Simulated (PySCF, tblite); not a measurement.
**C6H10FGeN: geometry, infrared bands and NMR shifts**

Aim: predict the infrared bands and NMR shifts of C6H10FGeN (`N#[C][GeH2][C]1(F)CCCC1`).

The runs use tblite 0.8.0 and PySCF 2.14.0, with density-fitted response routines of our own; the level of theory stands in each step. All values are computed, except where a source is named. Atoms count from 0, in the outputs and in this text.

## Step 1: The molecule as given

19 atoms, charge 0, multiplicity 1; geometry from: force field or distance geometry start.

Bonds of the start (Å): N0–C1 1.18, C1–Ge2 1.89, Ge2–C3 1.93, C3–F4 1.36, C3–C5 1.53, C5–C6 1.51, C6–C7 1.52, C7–C8 1.53, C8–C3 1.52, Ge2–H9 1.56, Ge2–H10 1.54, C5–H11 1.12, C5–H12 1.12, C6–H13 1.09, C6–H14 1.11, C7–H15 1.09, C7–H16 1.10, C8–H17 1.11, C8–H18 1.09.

## Step 2: Optimising the geometry with GFN2-xTB

What the job is given:

```
{"job": {"kind": "relax", "xc": "GFN2-xTB", "basis": "xTB"}, "charge": 0, "multiplicity": 1}
N      3.974800     1.992200     0.408300
C      3.242900     1.105800     0.159800
Ge     2.117100    -0.363100    -0.202700
C      0.309700     0.302500    -0.347300
F      0.195600     1.563100    -0.849100
C     -0.316700     0.332700     1.049700
C     -1.714900    -0.218200     0.909900
C     -1.943000    -0.042300    -0.578900
C     -0.624500    -0.628900    -1.093000
H      2.582800    -1.061400    -1.512200
H      2.264900    -1.358800     0.958600
H      0.303900    -0.268300     1.765500
H     -0.393500     1.397300     1.383600
H     -2.429700     0.333500     1.528600
H     -1.742700    -1.308400     1.092300
H     -2.819700    -0.566600    -0.952900
H     -1.909900     1.038300    -0.807400
H     -0.572400    -1.687000    -0.746300
H     -0.534500    -0.553100    -2.174100
```

Started as:

```
OMP_NUM_THREADS=1 python probes_run.py task.json out
```

One launch serves the whole session: the jobs run in the order shown.

Standard output:

```text
step      E/eV     max force
  0    -747.18738    4.008
  1    -746.95807   12.818
  2    -747.43481    0.774
  3    -747.47932    0.646
  4    -747.57687    0.593
  5    -747.61085    0.542
  6    -747.65181    0.282
  7    -747.66365    0.274
  8    -747.67761    0.316
  9    -747.68994    0.357
 10    -747.70543    0.308
 11    -747.72045    0.377
 12    -747.73545    0.336
 13    -747.74778    0.276
 14    -747.75604    0.236
 15    -747.76153    0.187
 16    -747.76692    0.178
 17    -747.77285    0.192
 18    -747.77799    0.154
 19    -747.78091    0.094
 20    -747.78229    0.077
 21    -747.78338    0.079
 22    -747.78454    0.075
 23    -747.78551    0.063
 24    -747.78621    0.055
 25    -747.78687    0.065
 26    -747.78769    0.080
 27    -747.78866    0.086
 28    -747.78958    0.073
 29    -747.79032    0.056
 30    -747.79100    0.060
 31    -747.79171    0.076
 32    -747.79237    0.073
 33    -747.79290    0.058
 34    -747.79337    0.058
 35    -747.79395    0.058
 36    -747.79467    0.068
 37    -747.79543    0.063
 38    -747.79610    0.051
 39    -747.79667    0.058
 40    -747.79722    0.067
 41    -747.79777    0.057
 42    -747.79824    0.053
 43    -747.79864    0.048
 44    -747.79903    0.073
 45    -747.79942    0.072
 46    -747.79979    0.049
 47    -747.80011    0.036
 48    -747.80044    0.054
 49    -747.80085    0.068
 50    -747.80135    0.059
 51    -747.80194    0.058
 52    -747.80262    0.068
 53    -747.80344    0.105
 54    -747.80428    0.107
 55    -747.80502    0.078
 56    -747.80563    0.064
 57    -747.80616    0.076
 58    -747.80676    0.110
 59    -747.80748    0.109
 60    -747.80812    0.069
 61    -747.80857    0.055
 62    -747.80891    0.066
 63    -747.80918    0.070
 64    -747.80939    0.040
 65    -747.80960    0.087
 66    -747.80979    0.088
 67    -747.80996    0.051
 68    -747.81015    0.039
 69    -747.81041    0.072
 70    -747.81078    0.126
 71    -747.81139    0.160
 72    -747.81234    0.174
 73    -747.81346    0.091
 74    -747.81445    0.143
 75    -747.81490    0.328
 76    -747.81624    0.134
 77    -747.81736    0.073
 78    -747.81922    0.063
 79    -747.82083    0.058
 80    -747.82186    0.189
 81    -747.82251    0.055
 82    -747.82300    0.051
 83    -747.82329    0.046
 84    -747.82385    0.043
 85    -747.82436    0.049
 86    -747.82485    0.061
 87    -747.82521    0.049
 88    -747.82555    0.065
 89    -747.82587    0.037
 90    -747.82622    0.037
 91    -747.82646    0.034
 92    -747.82671    0.032
 93    -747.82700    0.033
 94    -747.82735    0.046
 95    -747.82763    0.038
 96    -747.82782    0.031
 97    -747.82795    0.030
 98    -747.82811    0.028
 99    -747.82836    0.050
100    -747.82869    0.060
101    -747.82903    0.053
102    -747.82929    0.035
103    -747.82947    0.027
104    -747.82958    0.040
105    -747.82967    0.020
106    -747.82974    0.016
107    -747.82979    0.019
108    -747.82986    0.023
109    -747.82993    0.027
110    -747.82998    0.027
111    -747.83002    0.021
112    -747.83005    0.018
113    -747.83008    0.010
114    -747.83009    0.009
```

Relaxation path: (not every step is listed) (the energy doesn't fall at every step)

```csv
step,energy from step 0 (eV),largest force (eV/Å)
0,0.0000,4.0076
1,0.2293,12.8178
2,-0.2474,0.7738
3,-0.2919,0.6455
4,-0.3895,0.5931
5,-0.4235,0.5422
6,-0.4644,0.2820
7,-0.4763,0.2741
8,-0.4902,0.3159
18,-0.5906,0.1541
28,-0.6022,0.0726
38,-0.6087,0.0507
48,-0.6131,0.0542
58,-0.6194,0.1098
68,-0.6228,0.0386
78,-0.6318,0.0626
88,-0.6382,0.0653
98,-0.6407,0.0275
108,-0.6425,0.0228
109,-0.6426,0.0273
110,-0.6426,0.0266
111,-0.6426,0.0206
112,-0.6427,0.0177
113,-0.6427,0.0103
114,-0.6427,0.0091
```

Close pairs (by a distance rule), those that changed most:

```csv
bond,before (Å),after (Å),change (Å)
Ge2–C3,1.931,2.001,+0.069
Ge2–H9,1.555,1.500,-0.056
C3–F4,1.362,1.404,+0.043
Ge2–H10,1.537,1.505,-0.032
N0–C1,1.176,1.145,-0.031
C5–H11,1.122,1.093,-0.029
C1–Ge2,1.886,1.914,+0.028
C5–H12,1.118,1.091,-0.028
```

The final coordinates are the input of the step that follows.

## Step 3: Harmonic vibrations with GFN2-xTB

What the job is given:

```
{"job": {"kind": "ir", "xc": "GFN2-xTB", "basis": "xTB"}, "charge": 0, "multiplicity": 1}
N      3.860341     1.517208     1.280242
C      3.235380     0.797332     0.646456
Ge     2.172012    -0.405982    -0.394372
C      0.298261     0.293679    -0.435070
F      0.412732     1.478305    -1.180540
C     -0.302471     0.633069     0.936448
C     -1.641127    -0.108654     1.005588
C     -2.040193    -0.282721    -0.457817
C     -0.711578    -0.617048    -1.129463
H      2.797718    -0.464046    -1.756046
H      2.265387    -1.742571     0.291398
H      0.364526     0.352462     1.755204
H     -0.452646     1.712297     0.983959
H     -2.383424     0.441066     1.581377
H     -1.504833    -1.088357     1.467300
H     -2.789546    -1.059161    -0.601555
H     -2.427334     0.657143    -0.853226
H     -0.449787    -1.662072    -0.942638
H     -0.713220    -0.442699    -2.204706
```

Standard output:

```text
mode    cm-1     km/mol
  1      24.7      1.35
  2      29.3      1.09
  3      60.8      3.67
  4     163.6      0.60
  5     181.3      5.15
  6     236.1      1.77
  7     254.9      9.07
  8     270.4      9.13
  9     329.2      7.11
 10     395.4      9.18
 11     423.9      4.36
 12     452.5     62.78
 13     479.9     22.21
 14     565.7      0.41
 15     627.2     10.11
 16     654.7    247.58
 17     698.3     11.48
 18     788.9    166.55
 19     826.3     24.93
 20     845.2      0.82
 21     877.5     13.13
 22     965.3      8.46
 23     973.9      1.73
 24     990.9     17.12
 25    1015.2      3.05
 26    1061.9      2.77
 27    1095.2      0.32
 28    1131.8      2.08
 29    1163.7      2.07
 30    1169.3     13.35
 31    1214.6      1.17
 32    1220.6      2.24
 33    1289.4      1.07
 34    1307.9      0.48
 35    1313.1      2.43
 36    1321.2      0.54
 37    1459.4      1.27
 38    1466.3      3.41
 39    1482.5      0.94
 40    1496.5      1.02
 41    1952.7    227.69
 42    2028.3    413.72
 43    2335.2     42.87
 44    2949.3     21.42
 45    2953.7     27.21
 46    2978.5     20.24
 47    2997.1     12.04
 48    3000.9     47.60
 49    3009.9     31.09
 50    3014.6     44.32
 51    3019.3     47.24
```

The strongest bands and the atoms that carry them (share of the mass-weighted mode):

```csv
cm⁻¹,km/mol,atoms
452,62.8,"H10 22 %, H9 21 %, F4 14 %"
655,247.6,"H10 51 %, H9 33 %"
789,166.6,"H10 47 %, H9 46 %"
1953,227.7,"H10 73 %, H9 26 %"
2028,413.7,"H9 73 %, H10 26 %"
3001,47.6,"H12 48 %, H16 27 %, H14 11 %"
3015,44.3,"H15 64 %, H13 15 %"
3019,47.2,"H13 71 %, H15 14 %"
```

## Step 4: Shielding tensors: PBE0/pcSseg-1

Same as in step 3 but for these lines:

```diff
@@ -1,2 +1,2 @@
-{"job": {"kind": "ir", "xc": "GFN2-xTB", "basis": "xTB"}, "charge": 0, "multiplicity": 1}
+{"job": {"kind": "nmr", "xc": "PBE0", "basis": "pcSseg-1"}, "charge": 0, "multiplicity": 1}
 N      3.860341     1.517208     1.280242
```

Method: GIAO PBE0/pcSseg-1 NMR shielding, non-relativistic, gas phase.

Standard output:

```text
coarse grid: 73640 points
cycle   1  E = -2465.1399536669  dE =  3.990e-01  |g| = 1.064e+00  |ddm| = 4.053e+00
cycle   2  E = -2464.9383012863  dE =  2.017e-01  |g| = 1.445e+00  |ddm| = 1.492e+00
cycle   3  E = -2465.2367247133  dE = -2.984e-01  |g| = 4.028e-01  |ddm| = 1.075e+00
cycle   4  E = -2465.2685634207  dE = -3.184e-02  |g| = 1.088e-01  |ddm| = 2.527e-01
cycle   5  E = -2465.2706129340  dE = -2.050e-03  |g| = 3.271e-02  |ddm| = 7.413e-02
cycle   6  E = -2465.2707694296  dE = -1.565e-04  |g| = 6.577e-03  |ddm| = 2.360e-02
cycle   7  E = -2465.2707762693  dE = -6.840e-06  |g| = 1.502e-03  |ddm| = 6.292e-03
final grid: 156608 points
cycle   8  E = -2465.2707278625  dE =  3.030e-07  |g| = 1.962e-03  |ddm| = 4.176e-03
cycle   9  E = -2465.2707268549  dE =  1.008e-06  |g| = 2.851e-03  |ddm| = 4.246e-03
cycle  10  E = -2465.2707287569  dE = -1.902e-06  |g| = 3.835e-04  |ddm| = 2.466e-03
cycle  11  E = -2465.2707287845  dE = -2.757e-08  |g| = 9.598e-05  |ddm| = 2.708e-04
cycle  12  E = -2465.2707287863  dE = -1.827e-09  |g| = 1.761e-05  |ddm| = 6.116e-05
cycle  13  E = -2465.2707287863  dE = -5.139e-11  |g| = 3.383e-06  |ddm| = 1.375e-05
converged SCF energy = -2465.2707287863

GIAO shielding tensors (ppm)
atom      isotropic    diamagn.    paramagn.     s11        s22        s33       span
  0 N      -96.950     337.369    -434.319   -301.530   -299.096    309.777    611.306
  1 C       65.458     262.824    -197.366    -49.943    -44.193    290.510    340.453
  2 Ge    1532.192    2754.108   -1221.915   1457.774   1517.164   1621.639    163.865
  3 C       80.052     247.418    -167.366     55.453     59.537    125.165     69.712
  4 F      338.770     478.740    -139.970    262.264    345.867    408.178    145.914
  5 C      145.038     248.439    -103.401    118.649    143.709    172.756     54.106
  6 C      156.755     248.769     -92.015    129.210    166.347    174.706     45.496
  7 C      158.171     249.167     -90.996    133.242    167.768    173.503     40.261
  8 C      144.481     248.146    -103.665    122.178    145.850    165.416     43.237
  9 H       27.302      27.253       0.050     20.327     22.697     38.883     18.556
 10 H       27.533      27.989      -0.456     20.988     22.894     38.717     17.729
 11 H       29.088      32.312      -3.223     23.379     30.194     33.692     10.313
 12 H       29.228      31.732      -2.503     24.488     28.471     34.725     10.237
 13 H       29.565      29.497       0.067     24.531     26.813     37.349     12.818
 14 H       30.296      30.850      -0.554     25.397     28.221     37.269     11.872
 15 H       29.923      29.357       0.566     24.867     26.907     37.995     13.127
 16 H       29.822      30.596      -0.774     25.538     27.313     36.614     11.076
 17 H       30.236      31.364      -1.128     24.404     30.646     35.659     11.255
 18 H       29.293      30.519      -1.226     24.635     28.271     34.974     10.339
```

Wall time 2.5 min (1 thread of Intel Xeon at 2.50GHz, shared host); peak memory 0.96 GiB.

Shifts follow as δ = σ(reference) − σ, with reference shieldings (ppm) from runs at the same level and on the same kind of geometry: 1H TMS 31.72, 13C TMS 186.9, 19F CFCl3 170.9, 15N NH3 267.7, 73Ge GeMe4 1331. The references are single molecules in the gas phase, so shifts against H2O, NH3, PH3, H3PO4 or CFCl3 are not on the usual liquid scales and can be off by tens of ppm. Atoms listed in one row are averaged.

```csv
atoms,environment,σ (ppm),δ (ppm)
C1,nitrile carbon,65.5,121.5
C3,fully substituted sp3 carbon bonded to F and Ge,80.1,106.9
"C5, C8",sp3 CH2 in a ring,144.8,42.2
"C6, C7",sp3 CH2 in a ring,157.5,29.5
"H9, H10",hydrogen on a germanium bonded to 2 C,27.42,4.30
"H12, H18",hydrogen on an sp3 CH2 in a ring,29.26,2.46
"H11, H17",hydrogen on an sp3 CH2 in a ring,29.66,2.05
"H13, H16",hydrogen on an sp3 CH2 in a ring,29.69,2.02
"H14, H15",hydrogen on an sp3 CH2 in a ring,30.11,1.61
N0,nitrile nitrogen,-96.9,364.7
Ge2,"germanium bonded to 2 C, 2 H",1532,-201
F4,fluorine on an sp3 carbon,338.8,-167.8
```

The run also stored atomic charges by several schemes (e):

```csv
atoms,Mulliken,IAO,Hirshfeld,ESP fit
N0,-0.23,-0.20,-0.21,-0.43
C1,-0.18,-0.13,-0.04,0.28
Ge2,0.58,0.62,0.37,0.03
C3,-0.25,0.10,0.04,0.34
F4,-0.33,-0.33,-0.12,-0.28
"C5, C8",-0.13,-0.28,-0.08,-0.13
"C6, C7",-0.23,-0.26,-0.07,-0.07
```

Mayer bond orders: N0–C1 2.96, C1–Ge2 0.78, Ge2–C3 0.84, C3–F4 0.79, C3–C5 0.96, C5–C6 1.04, C6–C7 1.04, C7–C8 1.02, C8–C3 0.97.

Ring of atoms C3, C5, C6, C7, C8: NICS(0) -4.7, NICS(1) -3.9, NICS(1)zz -3.3 ppm (means of both faces).

## Step 5: Outcome

```
                                                               quantity                             value
                              strongest single infrared mode (GFN2-xTB)             2028 cm⁻¹, 414 km/mol
                                           zero-point energy (GFN2-xTB)                     89.4 kcal/mol
13C shifts against TMS (PBE0/pcSseg-1, means over atoms taken as alike)      121.5, 106.9, 42.2, 29.5 ppm
 1H shifts against TMS (PBE0/pcSseg-1, means over atoms taken as alike)  4.30, 2.46, 2.05, 2.02, 1.61 ppm
                                 15N shifts against NH3 (PBE0/pcSseg-1)                         364.7 ppm
                              73Ge shifts against GeMe4 (PBE0/pcSseg-1)                          -201 ppm
                               19F shifts against CFCl3 (PBE0/pcSseg-1)                        -167.8 ppm
```

**Reading.** Relaxing lowered the energy by 0.643 eV in 114 steps; the close pair that moved most is Ge2–C3, from 1.931 to 2.001 Å. No mode is imaginary among the 51: a minimum at this level. The strongest single mode, at 2028 cm⁻¹, moves mainly H9. Unscaled tight-binding wavenumbers are off by several per cent, some by more. Its intensities can rank the bands wrongly. C1 (nitrile carbon) lies farthest downfield among carbon, at 121.5 ppm; this is the usual window of a C≡N carbon, which has no attached hydrogen. At PBE0/pcSseg-1: Shielding is most anisotropic at N0 (span 611 ppm, paramagnetic term -434 ppm). Spin-orbit coupling is left out, which matters for shieldings and couplings at and beside the heavy atoms.
